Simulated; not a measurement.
# MoSe2/WS2: the band gap up the ladder of functionals

An exercise on one series of results from a longer session: the logs are not shown, and one member is left open.

Program: an electronic-structure code. PAW datasets, plane waves. Simulation only: spin-unpolarised, and no claim that this is the phase found in nature.

### Starting point

The cell was relaxed beforehand with r2SCAN+rVV10.

The sheet's in-plane cell has a = 3.233 Å, b = 3.233 Å (γ = 120.0°), and its outermost atoms lie 9.66 Å apart along the normal. Mo has 6 Se at 2.51 Å; Se has 3 Mo at 2.51 Å; W has 6 S at 2.42 Å; S has 3 W at 2.42 Å.

The structure in full:

```
Mo Se W S
1.0
     3.23274    0.00000    0.00000
    -1.61637    2.79963    0.00000
     0.00000    0.00000   44.15029
Mo Se W S
1 2 1 2
Direct
  0.33333 0.66667 0.24423
  0.66667 0.33333 0.28233
  0.66667 0.33333 0.20613
  0.66667 0.33333 0.38997
  0.00000 0.00000 0.42488
  0.00000 0.00000 0.35504
```
Periodic in the plane only; c spans the vacuum.

The first run:

Contents of input.yaml:

```yaml
crystal:
  lattice:
    - [3.2327381232, 0.0, 0.0]
    - [-1.6163690616, 2.7996333385, 0.0]
    - [0.0, 0.0, 44.1502933648]
  atoms:
    - { symbol: Mo, position: [0.3333333333, 0.6666666667, 0.2442343601] }
    - { symbol: Se, position: [0.6666666667, 0.3333333333, 0.2823278658] }
    - { symbol: Se, position: [0.6666666667, 0.3333333333, 0.2061348871] }
    - { symbol: W, position: [0.6666666667, 0.3333333333, 0.3899716731] }
    - { symbol: S, position: [0.0, 0.0, 0.424884152] }
    - { symbol: S, position: [0.0, 0.0, 0.3550391761] }
  periodic: [true, true, false]
kpoints:
  mp_grid: { grid: [12, 12, 1] }
  band_path:
    path:
      - [0, 0, 0]
      - [0.5, 0, 0]
      - [0.3333333333333, 0.3333333333333, 0]
      - [0, 0, 0]
    npoints: 10
hamiltonian:
  xc: pbe
scf:
  occupations: { method: fermi_dirac, width: 0.02 }
  n_extra_bands: 5
output:
  forces: true
  stress: true
  eigenvalues: true
```

Launch:

```console
> dft run input.yaml --threads 4 --pin off --max-ram 5529MiB --backend cpu --events-out ev --progress --plain --runs-dir out
```

Steps of the session up to this table: Band structure with PBE; r2SCAN at the same geometry; Single point with HSE06; PBE+SOC; Single point with PBE0; LDA; Single point with r2SCANh.

One of the session's tables, all rows but one given; the rest of the session is left out.

```
  level  gap (eV)
    PBE      1.01
 r2SCAN      1.10
  HSE06         ?
PBE+SOC      0.89
   PBE0      2.09
    LDA      0.99
r2SCANh      1.53
```

**Question.** Estimate the row for HSE06.

As computed: gap (eV): 1.44. In the column «gap (eV)» it lies between r2SCAN (1.10) and r2SCANh (1.53).

Meshes: PBE 12×12×1, r2SCAN 12×12×1, HSE06 6×6×1, PBE+SOC 12×12×1, PBE0 6×6×1, LDA 12×12×1, r2SCANh 6×6×1

PBE reaches 70 % of the HSE06 value, and r2SCAN 77 %. PBE0 lies 0.65 eV above HSE06, which differs from it by screening the long-range exchange. The levels disagree on whether the gap is direct.

Limits of these values: Warnings in the runs' records: stress exchange threshold loose, stress scf threshold loose, xc potential rough in thin density.

Cost: 7 timed runs behind this (inputs of 6 atoms) took 10 s to 5.9 min of wall time each (median 85 s), on 4 threads of Arm Neoverse V2. Among them: LDA single point, 10 s; PBE band structure, 15 s; r2SCAN single point, 22 s; PBE0 single point, 2.8 min; HSE06 single point, 2.9 min; r2SCANh single point, 5.9 min. This isn't a like-for-like benchmark. The hosts were shared, so the times are rough. The program was a development build.
